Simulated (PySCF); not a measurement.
**CH₂B₂Br₂F₂: core binding energies at several levels of theory**

Aim: compute the core binding energies of CH₂B₂Br₂F₂ (`FB(Br)CB(F)Br`) at several levels, and see how far they spread and what each costs.

The runs use PySCF 2.14.0, with density-fitted response routines of our own; the level of theory stands in each step. All values are computed, except where a source is named. Atoms count from 0, in the outputs and in this text.

### Step 1. The starting structure

9 atoms, charge 0, multiplicity 1; geometry from: GFN2-xTB. The atoms were then displaced at random by about 0.01 Å, so the start is not that level's minimum.

Bonds of the start (Å): F0–B1 1.29, B1–Br2 1.86, B1–C3 1.56, C3–B4 1.61, B4–F5 1.32, B4–Br6 1.86, C3–H7 1.10, C3–H8 1.07.

### Step 2. Relaxing the molecule at PBE0-D3(BJ)/def2-SVP

The job: settings as JSON, then the geometry in Å.

```
{"job": {"xc": "PBE0", "basis": "def2-SVP", "d3": "d3bj", "grid": 1, "shake": 0.01, "kind": "geom"}, "charge": 0, "multiplicity": 1}
F      0.754230     1.945780    -0.613040
B      1.056220     0.736230    -0.291520
Br     2.737390     0.499360     0.457930
C      0.052920    -0.433440    -0.513600
B     -1.073920    -0.438600     0.632400
F     -0.778280    -0.925960     1.820610
Br    -2.777260     0.289140     0.446910
H     -0.449670    -0.297070    -1.485640
H      0.536180    -1.392590    -0.487790
```

On the command line:

```sh
$ OMP_NUM_THREADS=1 python probes_run.py task.json out
```

The driver reads the jobs from task.json and runs them one after another.

What it wrote:

```text
step   0  E = -5435.48822224  max force = 0.031408
step   1  E = -5435.49272264  max force = 0.010775
step   2  E = -5435.49349705  max force = 0.002981
step   3  E = -5435.49366291  max force = 0.002367
step   4  E = -5435.49370001  max force = 0.001449
step   5  E = -5435.49373040  max force = 0.001087
step   6  E = -5435.49374723  max force = 0.001059
step   7  E = -5435.49376309  max force = 0.002065
step   8  E = -5435.49380765  max force = 0.001604
step   9  E = -5435.49395825  max force = 0.001425
step  10  E = -5435.49398469  max force = 0.000838
step  11  E = -5435.49399629  max force = 0.000679
step  12  E = -5435.49398700  max force = 0.001151
step  13  E = -5435.49398809  max force = 0.000989
step  14  E = -5435.49399410  max force = 0.000279
step  15  E = -5435.49398359  max force = 0.000166
step  16  E = -5435.49397262  max force = 0.000147
step  17  E = -5435.49396124  max force = 0.000125
step  18  E = -5435.49396185  max force = 0.000132
optimisation converged
```

Run time: 3.6 min. Hardware: 1 thread of Arm Neoverse V2, shared host; peak memory 0.69 GiB.

Relaxation path:

| step | energy from step 0 (eV) | largest force component (eV/Å) |
| --- | --- | --- |
| 0 | 0.0000 | 1.6151 |
| 1 | -0.1225 | 0.5541 |
| 2 | -0.1435 | 0.1533 |
| 3 | -0.1480 | 0.1217 |
| 4 | -0.1491 | 0.0745 |
| 5 | -0.1499 | 0.0559 |
| 6 | -0.1503 | 0.0545 |
| 7 | -0.1508 | 0.1062 |
| 8 | -0.1520 | 0.0825 |
| 9 | -0.1561 | 0.0733 |
| 10 | -0.1568 | 0.0431 |
| 11 | -0.1571 | 0.0349 |
| 12 | -0.1569 | 0.0592 |
| 13 | -0.1569 | 0.0509 |
| 14 | -0.1571 | 0.0143 |
| 15 | -0.1568 | 0.0085 |
| 16 | -0.1565 | 0.0076 |
| 17 | -0.1562 | 0.0064 |
| 18 | -0.1562 | 0.0068 |

Close pairs (by a distance rule), those that changed most:

| bond | before (Å) | after (Å) | change (Å) |
| --- | --- | --- | --- |
| B1–Br2 | 1.856 | 1.916 | +0.060 |
| B4–Br6 | 1.862 | 1.916 | +0.055 |
| C3–B4 | 1.607 | 1.562 | -0.045 |
| F0–B1 | 1.287 | 1.316 | +0.029 |
| C3–H8 | 1.074 | 1.100 | +0.026 |
| B1–C3 | 1.557 | 1.562 | +0.005 |
| C3–H7 | 1.103 | 1.099 | -0.003 |
| B4–F5 | 1.318 | 1.317 | -0.001 |

The final coordinates are the input of the step that follows.

| at the end point | value |
| --- | --- |
| point group (found at 0.08 Å tolerance) | C1 |
| rotational constants (GHz, main isotopes) | 2.480, 0.434, 0.393 |
| dipole moment (D) | 1.67 |

### Step 3. Core-electron binding energies: SCAN, X2C

The job: settings as JSON, then the geometry in Å.

```
{"job": {"kind": "xps"}, "charge": 0, "multiplicity": 1}
F      0.883905     1.680464    -1.180240
B      1.046653     0.585355    -0.468699
Br     2.631167     0.467114     0.602076
C     -0.042092    -0.534320    -0.471156
B     -0.998653    -0.268252     0.735123
F     -0.717622    -0.739999     1.932023
Br    -2.581922     0.797220     0.561521
H     -0.594487    -0.489518    -1.420706
H      0.433277    -1.515667    -0.323398
```

With the program's defaults for keys left out, this is: delta-SCF UKS SCAN, pcX-2 on the ionised atom, pcseg-1 elsewhere, spin-free X2C.

What it wrote:

```text
ground state, core basis on atom 0 (F), 165 functions
  cycle   1  E = -5486.20202211  |g| = 7.55e-01
  cycle   2  E = -5486.01998373  |g| = 1.33e+00
  cycle   3  E = -5486.29680009  |g| = 1.85e-01
  cycle   4  E = -5486.30421230  |g| = 2.91e-02
  cycle   5  E = -5486.30438512  |g| = 1.03e-02
  cycle   6  E = -5486.30439710  |g| = 4.08e-03
  cycle   7  E = -5486.30439582  |g| = 3.02e-03
  cycle   8  E = -5486.30439686  |g| = 2.69e-04
  E(ground) = -5486.59353502 Eh
hole in F 1s of atom 0
  cycle   1  E = -5459.91259483  |g| = 2.58e+00
  cycle   2  E = -5459.60552123  |g| = 2.22e+00
  cycle   3  E = -5460.63514110  |g| = 5.25e-01
  cycle   4  E = -5460.64746969  |g| = 5.04e-01
  cycle   5  E = -5460.80511191  |g| = 5.36e-02
  cycle   6  E = -5460.80574232  |g| = 4.56e-02
  cycle   7  E = -5460.80680766  |g| = 8.96e-03
  cycle   8  E = -5460.80684490  |g| = 3.87e-03
  cycle   9  E = -5460.80684962  |g| = 1.01e-03
  cycle  10  E = -5460.80685661  |g| = 5.95e-04
  cycle  11  E = -5460.80685464  |g| = 2.04e-04
  E(ion) = -5461.10145219 Eh   <S^2> = 0.7566   hole on atom = 1.000   binding energy = 693.675 eV
ground state, core basis on atom 1 (B), 165 functions
  cycle   1  E = -5486.25734617  |g| = 1.24e-01
  cycle   2  E = -5486.25246376  |g| = 2.09e-01
  cycle   3  E = -5486.25948746  |g| = 1.11e-02
  cycle   4  E = -5486.25949159  |g| = 7.76e-03
  cycle   5  E = -5486.25951342  |g| = 8.52e-04
  cycle   6  E = -5486.25951518  |g| = 3.16e-04
  E(ground) = -5486.54726743 Eh
hole in B 1s of atom 1
  cycle   1  E = -5478.53293732  |g| = 1.17e+00
  cycle   2  E = -5475.83263222  |g| = 2.30e+00
  cycle   3  E = -5478.79176602  |g| = 4.71e-01
  cycle   4  E = -5478.90421427  |g| = 2.74e-01
  cycle   5  E = -5478.93367975  |g| = 1.62e-01
  cycle   6  E = -5478.94614865  |g| = 3.25e-02
  cycle   7  E = -5478.94642753  |g| = 2.61e-02
  cycle   8  E = -5478.94687634  |g| = 7.96e-03
  cycle   9  E = -5478.94692907  |g| = 4.77e-03
  cycle  10  E = -5478.94695416  |g| = 2.73e-03
  cycle  11  E = -5478.94696546  |g| = 1.39e-03
  cycle  12  E = -5478.94696807  |g| = 8.47e-04
  cycle  13  E = -5478.94696663  |g| = 3.60e-04
  E(ion) = -5479.23324562 Eh   <S^2> = 0.8392   hole on atom = 1.000   binding energy = 199.025 eV
ground state, core basis on atom 3 (C), 165 functions
  cycle   1  E = -5486.25949876  |g| = 5.88e-02
  cycle   2  E = -5486.25936142  |g| = 3.23e-02
  cycle   3  E = -5486.25938999  |g| = 3.07e-02
  cycle   4  E = -5486.25958827  |g| = 3.89e-03
  cycle   5  E = -5486.25959235  |g| = 4.77e-04
  E(ground) = -5486.54621015 Eh
hole in C 1s of atom 3
  cycle   1  E = -5475.00464938  |g| = 1.51e+00
  cycle   2  E = -5474.16739742  |g| = 1.89e+00
  cycle   3  E = -5475.45932211  |g| = 4.57e-01
  cycle   4  E = -5475.51987666  |g| = 3.14e-01
  cycle   5  E = -5475.57044773  |g| = 4.81e-02
  cycle   6  E = -5475.57117428  |g| = 1.62e-02
  cycle   7  E = -5475.57121643  |g| = 1.16e-02
  cycle   8  E = -5475.57128300  |g| = 1.70e-03
  cycle   9  E = -5475.57128618  |g| = 6.42e-04
  cycle  10  E = -5475.57128904  |g| = 3.01e-04
  E(ion) = -5475.85514246 Eh   <S^2> = 0.7655   hole on atom = 1.000   binding energy = 290.919 eV
```

Wall time 21 s (1 thread of Arm Neoverse V2, shared host); peak memory 0.54 GiB.

Binding energies by hole, beside the orbital energy of the ground state; the difference holds orbital relaxation and, for a density functional, its self-interaction error:

| hole | stands for | environment | ΔSCF (eV) | −ε (eV) | ⟨S²⟩ |
| --- | --- | --- | --- | --- | --- |
| F1s on F0 | F0, F5 | fluorine bonded to B | 693.67 | 667.7 | 0.757 |
| B1s on B1 | B1, B4 | boron bonded to C, Br, F | 199.02 | 183.3 | 0.839 |
| C1s on C3 | C3 | sp3 CH2 bonded to 2 B | 290.92 | 273.9 | 0.766 |

Each hole run stands for the others of its class of like atoms.

### Step 4. Core holes by ΔSCF: B3LYP, X2C

Settings changed since step 3:

```diff
@@ -1,2 +1,2 @@
-{"job": {"kind": "xps"}, "charge": 0, "multiplicity": 1}
+{"job": {"kind": "xps", "xc": "B3LYP"}, "charge": 0, "multiplicity": 1}
 F      0.883905     1.680464    -1.180240
```

Method: delta-SCF UKS B3LYP, pcX-2 on the ionised atom, pcseg-1 elsewhere, spin-free X2C.

What it wrote:

```text
ground state, core basis on atom 0 (F), 165 functions
  cycle   1  E = -5486.40510404  |g| = 7.15e-01
  cycle   2  E = -5486.28677499  |g| = 1.14e+00
  cycle   3  E = -5486.49827613  |g| = 1.21e-01
  cycle   4  E = -5486.50137572  |g| = 2.23e-02
  cycle   5  E = -5486.50147655  |g| = 6.87e-03
  cycle   6  E = -5486.50148840  |g| = 1.85e-03
  cycle   7  E = -5486.50148704  |g| = 6.43e-04
  cycle   8  E = -5486.50148516  |g| = 7.24e-05
  E(ground) = -5486.50965415 Eh
hole in F 1s of atom 0
  cycle   1  E = -5460.12077191  |g| = 2.60e+00
  cycle   2  E = -5460.00883349  |g| = 2.15e+00
  cycle   3  E = -5460.93220132  |g| = 4.07e-01
  cycle   4  E = -5460.93762453  |g| = 3.71e-01
  cycle   5  E = -5461.02170322  |g| = 3.05e-02
  cycle   6  E = -5461.02198753  |g| = 2.19e-02
  cycle   7  E = -5461.02222547  |g| = 3.77e-03
  cycle   8  E = -5461.02223282  |g| = 1.35e-03
  cycle   9  E = -5461.02223138  |g| = 3.55e-04
  E(ion) = -5461.03032531 Eh   <S^2> = 0.7544   hole on atom = 1.000   binding energy = 693.328 eV
ground state, core basis on atom 1 (B), 165 functions
  cycle   1  E = -5486.45141718  |g| = 8.08e-02
  cycle   2  E = -5486.45004616  |g| = 1.19e-01
  cycle   3  E = -5486.45229916  |g| = 6.84e-03
  cycle   4  E = -5486.45230310  |g| = 3.51e-03
  cycle   5  E = -5486.45230740  |g| = 3.47e-04
  E(ground) = -5486.45983763 Eh
hole in B 1s of atom 1
  cycle   1  E = -5478.71024428  |g| = 1.18e+00
  cycle   2  E = -5476.26485315  |g| = 2.19e+00
  cycle   3  E = -5478.98229492  |g| = 4.65e-01
  cycle   4  E = -5479.11109765  |g| = 1.76e-01
  cycle   5  E = -5479.12046718  |g| = 1.18e-01
  cycle   6  E = -5479.12706807  |g| = 2.26e-02
  cycle   7  E = -5479.12724219  |g| = 1.20e-02
  cycle   8  E = -5479.12731781  |g| = 3.32e-03
  cycle   9  E = -5479.12732736  |g| = 1.44e-03
  cycle  10  E = -5479.12733003  |g| = 7.50e-04
  cycle  11  E = -5479.12733254  |g| = 2.85e-04
  E(ion) = -5479.13483237 Eh   <S^2> = 0.7733   hole on atom = 1.000   binding energy = 199.324 eV
ground state, core basis on atom 3 (C), 165 functions
  cycle   1  E = -5486.45067777  |g| = 4.40e-02
  cycle   2  E = -5486.45059158  |g| = 2.84e-02
  cycle   3  E = -5486.45066651  |g| = 2.02e-02
  cycle   4  E = -5486.45074122  |g| = 1.77e-03
  cycle   5  E = -5486.45074543  |g| = 1.78e-04
  E(ground) = -5486.45865290 Eh
hole in C 1s of atom 3
  cycle   1  E = -5475.20018516  |g| = 1.52e+00
  cycle   2  E = -5474.59074690  |g| = 1.77e+00
  cycle   3  E = -5475.69684908  |g| = 3.55e-01
  cycle   4  E = -5475.73385947  |g| = 2.28e-01
  cycle   5  E = -5475.75959659  |g| = 2.84e-02
  cycle   6  E = -5475.75988821  |g| = 9.84e-03
  cycle   7  E = -5475.75992387  |g| = 3.12e-03
  cycle   8  E = -5475.75993211  |g| = 8.26e-04
  cycle   9  E = -5475.75993204  |g| = 2.39e-04
  E(ion) = -5475.76782002 Eh   <S^2> = 0.7587   hole on atom = 1.000   binding energy = 290.912 eV
```

Run time: 44 s. Hardware: 1 thread of Arm Neoverse V2, shared host; peak memory 0.67 GiB.

Binding energies by hole, beside the orbital energy of the ground state; the difference holds orbital relaxation and, for a density functional, its self-interaction error:

| hole | stands for | environment | ΔSCF (eV) | −ε (eV) | ⟨S²⟩ |
| --- | --- | --- | --- | --- | --- |
| F1s on F0 | F0, F5 | fluorine bonded to B | 693.33 | 673.2 | 0.754 |
| B1s on B1 | B1, B4 | boron bonded to C, Br, F | 199.32 | 187.0 | 0.773 |
| C1s on C3 | C3 | sp3 CH2 bonded to 2 B | 290.91 | 277.2 | 0.759 |

Each hole run stands for the others of its class of like atoms.

### Step 5. Core holes by ΔSCF: PBE0, X2C

Settings changed since step 4:

```diff
@@ -1,2 +1,2 @@
-{"job": {"kind": "xps", "xc": "B3LYP"}, "charge": 0, "multiplicity": 1}
+{"job": {"kind": "xps", "xc": "PBE0"}, "charge": 0, "multiplicity": 1}
 F      0.883905     1.680464    -1.180240
```

With the program's defaults for keys left out, this is: delta-SCF UKS PBE0, pcX-2 on the ionised atom, pcseg-1 elsewhere, spin-free X2C.

What it wrote:

```text
ground state, core basis on atom 0 (F), 165 functions
  cycle   1  E = -5485.44272395  |g| = 6.56e-01
  cycle   2  E = -5485.36640537  |g| = 9.80e-01
  cycle   3  E = -5485.52408576  |g| = 9.43e-02
  cycle   4  E = -5485.52593017  |g| = 2.09e-02
  cycle   5  E = -5485.52602594  |g| = 5.38e-03
  cycle   6  E = -5485.52603146  |g| = 1.36e-03
  cycle   7  E = -5485.52603421  |g| = 5.43e-04
  cycle   8  E = -5485.52603621  |g| = 7.52e-05
  E(ground) = -5485.53272012 Eh
hole in F 1s of atom 0
  cycle   1  E = -5459.16286808  |g| = 2.60e+00
  cycle   2  E = -5459.18630843  |g| = 2.02e+00
  cycle   3  E = -5460.00343491  |g| = 3.52e-01
  cycle   4  E = -5460.01456571  |g| = 2.94e-01
  cycle   5  E = -5460.06741203  |g| = 2.43e-02
  cycle   6  E = -5460.06762232  |g| = 1.52e-02
  cycle   7  E = -5460.06773140  |g| = 2.82e-03
  cycle   8  E = -5460.06773485  |g| = 9.47e-04
  cycle   9  E = -5460.06773351  |g| = 3.09e-04
  E(ion) = -5460.07429966 Eh   <S^2> = 0.7549   hole on atom = 1.000   binding energy = 692.759 eV
ground state, core basis on atom 1 (B), 165 functions
  cycle   1  E = -5485.47551881  |g| = 9.53e-02
  cycle   2  E = -5485.47413872  |g| = 1.26e-01
  cycle   3  E = -5485.47664756  |g| = 9.41e-03
  cycle   4  E = -5485.47666152  |g| = 3.14e-03
  cycle   5  E = -5485.47666379  |g| = 2.86e-04
  E(ground) = -5485.48264728 Eh
hole in B 1s of atom 1
  cycle   1  E = -5477.75741890  |g| = 1.18e+00
  cycle   2  E = -5475.51495693  |g| = 2.08e+00
  cycle   3  E = -5478.02283466  |g| = 4.72e-01
  cycle   4  E = -5478.16127290  |g| = 1.43e-01
  cycle   5  E = -5478.16674053  |g| = 1.05e-01
  cycle   6  E = -5478.17203512  |g| = 2.10e-02
  cycle   7  E = -5478.17220230  |g| = 1.07e-02
  cycle   8  E = -5478.17226989  |g| = 3.82e-03
  cycle   9  E = -5478.17229202  |g| = 1.56e-03
  cycle  10  E = -5478.17229935  |g| = 8.65e-04
  cycle  11  E = -5478.17229987  |g| = 3.49e-04
  E(ion) = -5478.17824077 Eh   <S^2> = 0.7860   hole on atom = 1.000   binding energy = 198.763 eV
ground state, core basis on atom 3 (C), 165 functions
  cycle   1  E = -5485.47463889  |g| = 5.92e-02
  cycle   2  E = -5485.47458537  |g| = 2.45e-02
  cycle   3  E = -5485.47458299  |g| = 2.49e-02
  cycle   4  E = -5485.47469158  |g| = 1.23e-03
  cycle   5  E = -5485.47469303  |g| = 1.36e-04
  E(ground) = -5485.48107261 Eh
hole in C 1s of atom 3
  cycle   1  E = -5474.24099806  |g| = 1.52e+00
  cycle   2  E = -5473.79471922  |g| = 1.64e+00
  cycle   3  E = -5474.74693014  |g| = 3.30e-01
  cycle   4  E = -5474.78234082  |g| = 1.93e-01
  cycle   5  E = -5474.79995716  |g| = 2.50e-02
  cycle   6  E = -5474.80017063  |g| = 9.30e-03
  cycle   7  E = -5474.80021141  |g| = 2.57e-03
  cycle   8  E = -5474.80021443  |g| = 8.34e-04
  cycle   9  E = -5474.80021705  |g| = 2.28e-04
  E(ion) = -5474.80656708 Eh   <S^2> = 0.7614   hole on atom = 1.000   binding energy = 290.468 eV
```

It took 44 s on 1 thread of Arm Neoverse V2, shared host; peak memory 0.67 GiB.

Binding energies by hole, beside the orbital energy of the ground state; the difference holds orbital relaxation and, for a density functional, its self-interaction error:

| hole | stands for | environment | ΔSCF (eV) | −ε (eV) | ⟨S²⟩ |
| --- | --- | --- | --- | --- | --- |
| F1s on F0 | F0, F5 | fluorine bonded to B | 692.76 | 675.6 | 0.755 |
| B1s on B1 | B1, B4 | boron bonded to C, Br, F | 198.76 | 188.0 | 0.786 |
| C1s on C3 | C3 | sp3 CH2 bonded to 2 B | 290.47 | 278.7 | 0.761 |

Each hole run stands for the others of its class of like atoms.

### Step 6. X-ray photoelectron lines: PBE, X2C

Settings changed since step 5:

```diff
@@ -1,2 +1,2 @@
-{"job": {"kind": "xps", "xc": "PBE0"}, "charge": 0, "multiplicity": 1}
+{"job": {"kind": "xps", "xc": "PBE"}, "charge": 0, "multiplicity": 1}
 F      0.883905     1.680464    -1.180240
```

Method: delta-SCF UKS PBE, pcX-2 on the ionised atom, pcseg-1 elsewhere, spin-free X2C.

What it wrote:

```text
ground state, core basis on atom 0 (F), 165 functions
  cycle   1  E = -5485.25960216  |g| = 6.96e-01
  cycle   2  E = -5485.04525202  |g| = 1.35e+00
  cycle   3  E = -5485.34318691  |g| = 2.01e-01
  cycle   4  E = -5485.35192311  |g| = 3.19e-02
  cycle   5  E = -5485.35212108  |g| = 1.30e-02
  cycle   6  E = -5485.35215377  |g| = 4.57e-03
  cycle   7  E = -5485.35216366  |g| = 1.51e-03
  cycle   8  E = -5485.35216219  |g| = 2.02e-04
  E(ground) = -5485.36133528 Eh
hole in F 1s of atom 0
  cycle   1  E = -5458.99651029  |g| = 2.62e+00
  cycle   2  E = -5458.22244661  |g| = 2.54e+00
  cycle   3  E = -5459.59459623  |g| = 6.86e-01
  cycle   4  E = -5459.58070896  |g| = 7.31e-01
  cycle   5  E = -5459.90210635  |g| = 9.03e-02
  cycle   6  E = -5459.90303858  |g| = 8.78e-02
  cycle   7  E = -5459.90727945  |g| = 1.95e-02
  cycle   8  E = -5459.90748705  |g| = 6.71e-03
  cycle   9  E = -5459.90751165  |g| = 1.53e-03
  cycle  10  E = -5459.90751140  |g| = 4.84e-04
  E(ion) = -5459.91654600 Eh   <S^2> = 0.7540   hole on atom = 1.000   binding energy = 692.388 eV
ground state, core basis on atom 1 (B), 165 functions
  cycle   1  E = -5485.30211935  |g| = 1.04e-01
  cycle   2  E = -5485.29824687  |g| = 1.75e-01
  cycle   3  E = -5485.30330539  |g| = 1.92e-02
  cycle   4  E = -5485.30334678  |g| = 8.39e-03
  cycle   5  E = -5485.30336850  |g| = 8.63e-04
  cycle   6  E = -5485.30336607  |g| = 2.64e-04
  E(ground) = -5485.31164625 Eh
hole in B 1s of atom 1
  cycle   1  E = -5477.60526666  |g| = 1.19e+00
  cycle   2  E = -5473.74911261  |g| = 2.73e+00
  cycle   3  E = -5477.89118983  |g| = 4.50e-01
  cycle   4  E = -5477.33177528  |g| = 8.88e-01
  cycle   5  E = -5478.01310298  |g| = 1.34e-01
  cycle   6  E = -5478.01412943  |g| = 1.73e-01
  cycle   7  E = -5478.02826392  |g| = 3.77e-02
  cycle   8  E = -5478.02894628  |g| = 1.50e-02
  cycle   9  E = -5478.02906435  |g| = 5.54e-03
  cycle  10  E = -5478.02908606  |g| = 1.59e-03
  cycle  11  E = -5478.02908582  |g| = 4.90e-04
  E(ion) = -5478.03731551 Eh   <S^2> = 0.8008   hole on atom = 1.000   binding energy = 197.945 eV
ground state, core basis on atom 3 (C), 165 functions
  cycle   1  E = -5485.30193419  |g| = 7.40e-02
  cycle   2  E = -5485.30166696  |g| = 4.34e-02
  cycle   3  E = -5485.30153944  |g| = 5.09e-02
  cycle   4  E = -5485.30201707  |g| = 3.28e-03
  cycle   5  E = -5485.30201942  |g| = 4.58e-04
  E(ground) = -5485.31080289 Eh
hole in C 1s of atom 3
  cycle   1  E = -5474.08288845  |g| = 1.53e+00
  cycle   2  E = -5472.73280605  |g| = 2.20e+00
  cycle   3  E = -5474.48726519  |g| = 5.18e-01
  cycle   4  E = -5474.53608895  |g| = 4.38e-01
  cycle   5  E = -5474.64411833  |g| = 5.68e-02
  cycle   6  E = -5474.64539608  |g| = 2.14e-02
  cycle   7  E = -5474.64560223  |g| = 9.50e-03
  cycle   8  E = -5474.64563019  |g| = 1.56e-03
  cycle   9  E = -5474.64563619  |g| = 2.56e-04
  E(ion) = -5474.65438199 Eh   <S^2> = 0.7596   hole on atom = 1.000   binding energy = 289.976 eV
```

Wall time 14 s (1 thread of Arm Neoverse V2, shared host); peak memory 0.54 GiB.

The holes in one table. −ε is the ground-state orbital energy:

| hole | stands for | environment | ΔSCF (eV) | −ε (eV) | ⟨S²⟩ |
| --- | --- | --- | --- | --- | --- |
| F1s on F0 | F0, F5 | fluorine bonded to B | 692.39 | 661.5 | 0.754 |
| B1s on B1 | B1, B4 | boron bonded to C, Br, F | 197.94 | 180.1 | 0.801 |
| C1s on C3 | C3 | sp3 CH2 bonded to 2 B | 289.98 | 269.4 | 0.760 |

Each hole run stands for the others of its class of like atoms.

[end of part 1 of 2]
